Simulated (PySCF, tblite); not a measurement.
# C3H11FGeSi2: geometry, infrared bands and NMR shifts

Aim: predict the infrared bands and NMR shifts of C3H11FGeSi2 (`[F][GeH2][CH]1[SiH2]CC[SiH2]1`).

Computed with tblite 0.8.0 and PySCF 2.14.0, with density-fitted response routines of our own, on a single molecule in the gas phase. Atoms are numbered from 0 throughout.

## (1) Starting geometry

18 atoms, charge 0, multiplicity 1; geometry from: force field or distance geometry start.

Bonds of the start (Å): F0–Ge1 1.75, Ge1–C2 1.93, C2–Si3 1.85, Si3–C4 1.88, C4–C5 1.53, C5–Si6 1.88, Si6–C2 1.87, Ge1–H7 1.55, Ge1–H8 1.56, C2–H9 1.11, Si3–H10 1.48, Si3–H11 1.46, C4–H12 1.11, C4–H13 1.11, C5–H14 1.11, C5–H15 1.12, Si6–H16 1.47, Si6–H17 1.47.

## (2) Optimising the geometry with GFN2-xTB

The job: settings as JSON, then the geometry in Å.

```
{"job": {"kind": "relax", "xc": "GFN2-xTB", "basis": "xTB"}, "charge": 0, "multiplicity": 1}
F      2.941500     2.229000     0.051100
Ge     2.396500     0.563600    -0.008200
C      0.647500     0.457800    -0.811800
Si     0.025900    -1.287200    -0.826500
C     -1.268100    -1.294000     0.540200
C     -1.936200     0.079900     0.540000
Si    -0.608000     1.370800     0.225100
H      3.407900    -0.272700    -0.831800
H      2.337100    -0.010700     1.443900
H      0.657800     0.866300    -1.842600
H      1.091400    -2.268100    -0.539400
H     -0.626300    -1.579200    -2.104800
H     -0.766800    -1.469500     1.516000
H     -2.012000    -2.092800     0.352900
H     -2.684900     0.147400    -0.272300
H     -2.435800     0.269800     1.527100
H     -1.160900     2.530100    -0.482600
H     -0.015300     1.765900     1.512100
```

Started as:

```sh
OMP_NUM_THREADS=1 python probes_run.py task.json out
```

One launch serves the whole session: the jobs run in the order shown.

Output:

```text
step      E/eV     max force
  0    -603.05548    1.488
  1    -603.16472    0.622
  2    -603.21236    0.401
  3    -603.25004    0.426
  4    -603.27967    0.433
  5    -603.29993    0.306
  6    -603.31216    0.226
  7    -603.31944    0.204
  8    -603.32618    0.270
  9    -603.33297    0.279
 10    -603.33870    0.170
 11    -603.34229    0.108
 12    -603.34449    0.093
 13    -603.34637    0.140
 14    -603.34824    0.133
 15    -603.34972    0.109
 16    -603.35076    0.080
 17    -603.35163    0.067
 18    -603.35256    0.071
 19    -603.35343    0.075
 20    -603.35407    0.057
 21    -603.35456    0.052
 22    -603.35507    0.063
 23    -603.35572    0.080
 24    -603.35646    0.081
 25    -603.35721    0.089
 26    -603.35789    0.078
 27    -603.35854    0.066
 28    -603.35917    0.068
 29    -603.35966    0.064
 30    -603.36000    0.041
 31    -603.36028    0.043
 32    -603.36052    0.043
 33    -603.36074    0.043
 34    -603.36092    0.040
 35    -603.36108    0.038
 36    -603.36124    0.034
 37    -603.36139    0.029
 38    -603.36149    0.021
 39    -603.36155    0.018
 40    -603.36159    0.019
 41    -603.36163    0.019
 42    -603.36168    0.022
 43    -603.36174    0.021
 44    -603.36179    0.015
 45    -603.36181    0.011
 46    -603.36183    0.011
 47    -603.36185    0.015
 48    -603.36188    0.018
 49    -603.36190    0.014
 50    -603.36192    0.009
```

Relaxation path: (not every step is listed)

| step | energy from step 0 (eV) | largest force (eV/Å) |
| --- | --- | --- |
| 0 | 0.0000 | 1.4882 |
| 1 | -0.1092 | 0.6220 |
| 2 | -0.1569 | 0.4009 |
| 3 | -0.1946 | 0.4262 |
| 4 | -0.2242 | 0.4330 |
| 5 | -0.2445 | 0.3058 |
| 6 | -0.2567 | 0.2262 |
| 7 | -0.2640 | 0.2044 |
| 8 | -0.2707 | 0.2699 |
| 11 | -0.2868 | 0.1080 |
| 14 | -0.2928 | 0.1331 |
| 17 | -0.2962 | 0.0668 |
| 20 | -0.2986 | 0.0568 |
| 23 | -0.3002 | 0.0802 |
| 26 | -0.3024 | 0.0783 |
| 29 | -0.3042 | 0.0637 |
| 32 | -0.3050 | 0.0433 |
| 35 | -0.3056 | 0.0383 |
| 38 | -0.3060 | 0.0211 |
| 41 | -0.3062 | 0.0194 |
| 44 | -0.3063 | 0.0145 |
| 45 | -0.3063 | 0.0112 |
| 46 | -0.3064 | 0.0106 |
| 47 | -0.3064 | 0.0150 |
| 48 | -0.3064 | 0.0177 |
| 49 | -0.3064 | 0.0137 |
| 50 | -0.3064 | 0.0087 |

Distances of close pairs at the start and the end, largest changes first:

| bond | before (Å) | after (Å) | change (Å) |
| --- | --- | --- | --- |
| C2–Si3 | 1.852 | 1.910 | +0.057 |
| Ge1–H8 | 1.563 | 1.510 | -0.053 |
| C2–Si6 | 1.867 | 1.916 | +0.049 |
| Ge1–H7 | 1.549 | 1.514 | -0.035 |
| C5–H15 | 1.123 | 1.090 | -0.033 |
| Ge1–C2 | 1.928 | 1.959 | +0.031 |
| C5–Si6 | 1.879 | 1.909 | +0.030 |
| Si3–C4 | 1.882 | 1.903 | +0.021 |

The end geometry stands in the next job.

## (3) Vibrational analysis with GFN2-xTB

The job: settings as JSON, then the geometry in Å.

```
{"job": {"kind": "ir", "xc": "GFN2-xTB", "basis": "xTB"}, "charge": 0, "multiplicity": 1}
F      2.903299     2.187513     0.048463
Ge     2.426133     0.489936     0.001684
C      0.631926     0.411918    -0.781272
Si    -0.029301    -1.377139    -0.875978
C     -1.299001    -1.304398     0.539149
C     -1.953400     0.081308     0.541142
Si    -0.617996     1.417545     0.266176
H      3.559774    -0.102260    -0.808538
H      2.563933     0.115029     1.457823
H      0.713890     0.835583    -1.781714
H      0.991087    -2.409779    -0.652594
H     -0.665914    -1.590908    -2.182498
H     -0.787439    -1.459287     1.491965
H     -2.055694    -2.085566     0.465893
H     -2.682120     0.130345    -0.269262
H     -2.512418     0.237374     1.463580
H     -1.134370     2.566416    -0.486428
H     -0.061148     1.862686     1.550751
```

Output:

```text
mode    cm-1     km/mol
  1      20.7      0.03
  2      37.6      3.80
  3      92.3      4.86
  4     147.0      0.08
  5     164.2      2.97
  6     176.3      5.91
  7     306.7      4.57
  8     355.2      9.12
  9     404.7     34.09
 10     442.5     18.23
 11     458.3     49.91
 12     464.5    105.17
 13     521.2     77.89
 14     539.2      6.01
 15     574.7     33.82
 16     600.5     45.27
 17     642.0    111.19
 18     659.7     93.56
 19     668.8    108.59
 20     684.5     70.18
 21     718.6     86.08
 22     760.5    191.77
 23     771.2    223.71
 24     773.6    145.16
 25     787.7    426.48
 26     802.4    184.01
 27     804.2    251.23
 28     830.1     61.56
 29    1025.9     77.39
 30    1041.9     64.17
 31    1048.4      2.82
 32    1060.2     44.82
 33    1131.1      0.02
 34    1273.4      1.09
 35    1282.8      3.99
 36    1482.3      1.23
 37    1495.4      2.90
 38    1857.8    300.88
 39    1930.4    512.97
 40    2206.9    161.93
 41    2213.0    475.34
 42    2223.1    346.56
 43    2232.9    354.69
 44    2952.7     17.92
 45    2955.3     31.58
 46    2973.9     74.44
 47    2984.5     34.58
 48    2995.3     37.32
```

Which atoms move in the most intense modes:

| cm⁻¹ | km/mol | atoms |
| --- | --- | --- |
| 771 | 223.7 | H10 18 %, H11 16 %, C2 13 %, H8 11 % |
| 788 | 426.5 | H10 22 %, H11 22 %, C2 15 %, Si6 11 % |
| 804 | 251.2 | C2 21 %, H7 16 %, H8 11 %, Si3 10 % |
| 1858 | 300.9 | H7 70 %, H8 29 % |
| 1930 | 513.0 | H8 70 %, H7 28 % |
| 2213 | 475.3 | H17 67 %, H10 28 % |
| 2223 | 346.6 | H11 73 %, H10 19 % |
| 2233 | 354.7 | H16 93 % |

## (4) NMR shieldings: PBE0/pcSseg-1

Same as in step 3 but for these lines:

```diff
@@ -1,2 +1,2 @@
-{"job": {"kind": "ir", "xc": "GFN2-xTB", "basis": "xTB"}, "charge": 0, "multiplicity": 1}
+{"job": {"kind": "nmr", "xc": "PBE0", "basis": "pcSseg-1"}, "charge": 0, "multiplicity": 1}
 F      2.903299     2.187513     0.048463
```

Method: GIAO PBE0/pcSseg-1 NMR shielding, non-relativistic, gas phase.

Output:

```text
coarse grid: 68272 points
cycle   1  E = -2875.6618391328  dE = -2.395e-01  |g| = 1.126e+00  |ddm| = 3.920e+00
cycle   2  E = -2875.4686838766  dE =  1.932e-01  |g| = 1.540e+00  |ddm| = 1.621e+00
cycle   3  E = -2875.8023294536  dE = -3.336e-01  |g| = 2.168e-01  |ddm| = 1.125e+00
cycle   4  E = -2875.8085951496  dE = -6.266e-03  |g| = 6.971e-02  |ddm| = 1.540e-01
cycle   5  E = -2875.8092171988  dE = -6.220e-04  |g| = 1.604e-02  |ddm| = 5.981e-02
cycle   6  E = -2875.8092865378  dE = -6.934e-05  |g| = 4.296e-03  |ddm| = 2.177e-02
cycle   7  E = -2875.8092902490  dE = -3.711e-06  |g| = 9.629e-04  |ddm| = 4.212e-03
final grid: 141216 points
cycle   8  E = -2875.8094095607  dE =  2.312e-08  |g| = 1.190e-03  |ddm| = 2.991e-03
cycle   9  E = -2875.8094092879  dE =  2.728e-07  |g| = 1.593e-03  |ddm| = 2.552e-03
cycle  10  E = -2875.8094098953  dE = -6.074e-07  |g| = 1.168e-04  |ddm| = 1.451e-03
cycle  11  E = -2875.8094098988  dE = -3.497e-09  |g| = 1.974e-05  |ddm| = 1.504e-04
cycle  12  E = -2875.8094098989  dE = -5.457e-11  |g| = 4.616e-06  |ddm| = 1.542e-05
converged SCF energy = -2875.8094098989

GIAO shielding tensors (ppm)
atom      isotropic    diamagn.    paramagn.     s11        s22        s33       span
  0 F      406.137     474.445     -68.308    374.464    387.893    456.053     81.589
  1 Ge    1288.308    2753.560   -1465.252   1132.909   1297.400   1434.616    301.707
  2 C      197.121     264.162     -67.041    183.310    196.361    211.692     28.382
  3 Si     382.420     880.800    -498.380    315.908    389.904    441.448    125.540
  4 C      175.866     252.916     -77.050    160.617    175.874    191.106     30.489
  5 C      176.817     253.140     -76.323    162.118    175.183    193.150     31.032
  6 Si     372.527     880.619    -508.092    311.062    377.745    428.775    117.712
  7 H       25.927      27.502      -1.575     18.676     21.523     37.582     18.905
  8 H       26.317      28.547      -2.230     19.857     22.246     36.847     16.990
  9 H       31.366      32.468      -1.103     25.821     27.508     40.768     14.947
 10 H       27.373      29.621      -2.248     23.076     26.028     33.016      9.940
 11 H       27.424      29.665      -2.242     23.267     24.854     34.150     10.883
 12 H       30.966      32.117      -1.151     26.883     28.077     37.937     11.054
 13 H       30.350      29.841       0.509     24.466     27.621     38.963     14.498
 14 H       30.898      31.081      -0.183     25.778     28.167     38.748     12.970
 15 H       30.342      30.107       0.235     24.808     27.456     38.761     13.953
 16 H       26.962      29.484      -2.522     22.898     24.756     33.232     10.335
 17 H       27.164      29.884      -2.720     22.366     26.599     32.527     10.161
```

It took 45 s on 1 thread of Arm Neoverse V2, shared host; peak memory 1.1 GiB.

The references, computed at this level on geometries of the same kind, shield at (ppm): 1H TMS 31.72, 13C TMS 186.9, 29Si TMS 349.2, 19F CFCl3 170.9, 73Ge GeMe4 1331. Their shielding less the atom's gives the shift. The references are single molecules in the gas phase, so shifts against H2O, NH3, PH3, H3PO4 or CFCl3 are not on the usual liquid scales and can be off by tens of ppm. Atoms listed in one row are averaged.

| atoms | environment | σ (ppm) | δ (ppm) |
| --- | --- | --- | --- |
| C4, C5 | sp3 CH2 bonded to Si | 176.3 | 10.6 |
| C2 | sp3 CH bonded to Ge and 2 Si | 197.1 | -10.2 |
| H7, H8 | hydrogen on a germanium bonded to C, F | 26.12 | 5.60 |
| H11, H16 | hydrogen on a silicon bonded to 2 C, in a 5-membered ring | 27.19 | 4.52 |
| H10, H17 | hydrogen on a silicon bonded to 2 C, in a 5-membered ring | 27.27 | 4.45 |
| H13, H14 | hydrogen on an sp3 CH2 bonded to Si | 30.62 | 1.09 |
| H12, H15 | hydrogen on an sp3 CH2 bonded to Si | 30.65 | 1.06 |
| H9 | hydrogen on an sp3 CH bonded to Ge and 2 Si | 31.37 | 0.35 |
| F0 | fluorine bonded to Ge | 406.1 | -235.2 |
| Ge1 | germanium bonded to C, F, 2 H | 1288 | 43 |
| Si3, Si6 | silicon bonded to 2 C, 2 H, in a 5-membered ring | 377.5 | -28.3 |

The run also stored atomic charges by several schemes (e):

| atoms | Mulliken | IAO | Hirshfeld | ESP fit |
| --- | --- | --- | --- | --- |
| F0 | -0.51 | -0.55 | -0.27 | -0.36 |
| Ge1 | 0.76 | 0.94 | 0.42 | 0.56 |
| C2 | -1.12 | -0.92 | -0.27 | -0.44 |
| Si3, Si6 | 0.73 | 0.75 | 0.34 | 0.37 |
| C4, C5 | -0.53 | -0.53 | -0.16 | -0.18 |

Mayer bond orders: F0–Ge1 0.78, Ge1–C2 0.92, C2–Si3 0.83, Si3–C4 0.92, C4–C5 1.03, C5–Si6 0.91, Si6–C2 0.81.

Ring of atoms C2, Si3, C4, C5, Si6: NICS(0) -4.2, NICS(1) -3.4, NICS(1)zz -1.2 ppm (means of both faces).

## (5) What came out

```
                                                                quantity                                   value
                               strongest single infrared mode (GFN2-xTB)                   1930 cm⁻¹, 513 km/mol
                                            zero-point energy (GFN2-xTB)                           75.2 kcal/mol
 13C shifts against TMS (PBE0/pcSseg-1, means over atoms taken as alike)                         10.6, -10.2 ppm
  1H shifts against TMS (PBE0/pcSseg-1, means over atoms taken as alike)  5.60, 4.52, 4.45, 1.09, 1.06, 0.35 ppm
                                19F shifts against CFCl3 (PBE0/pcSseg-1)                              -235.2 ppm
                               73Ge shifts against GeMe4 (PBE0/pcSseg-1)                                  43 ppm
29Si shifts against TMS (PBE0/pcSseg-1, means over atoms taken as alike)                               -28.3 ppm
```

The optimisation took 50 steps and gained 0.306 eV; among the close pairs (by a distance rule), C2–Si3 changed most, from 1.852 to 1.910 Å. No mode is imaginary among the 48: a minimum at this level. The strongest single mode, at 1930 cm⁻¹, moves mainly H8. Unscaled tight-binding wavenumbers are off by several per cent, some by more. Its intensities can rank the bands wrongly. At PBE0/pcSseg-1: The widest tensor belongs to Ge1: span 302 ppm, with a paramagnetic part of -1465 ppm. Spin-orbit coupling is left out, which matters for shieldings and couplings at and beside the heavy atoms.
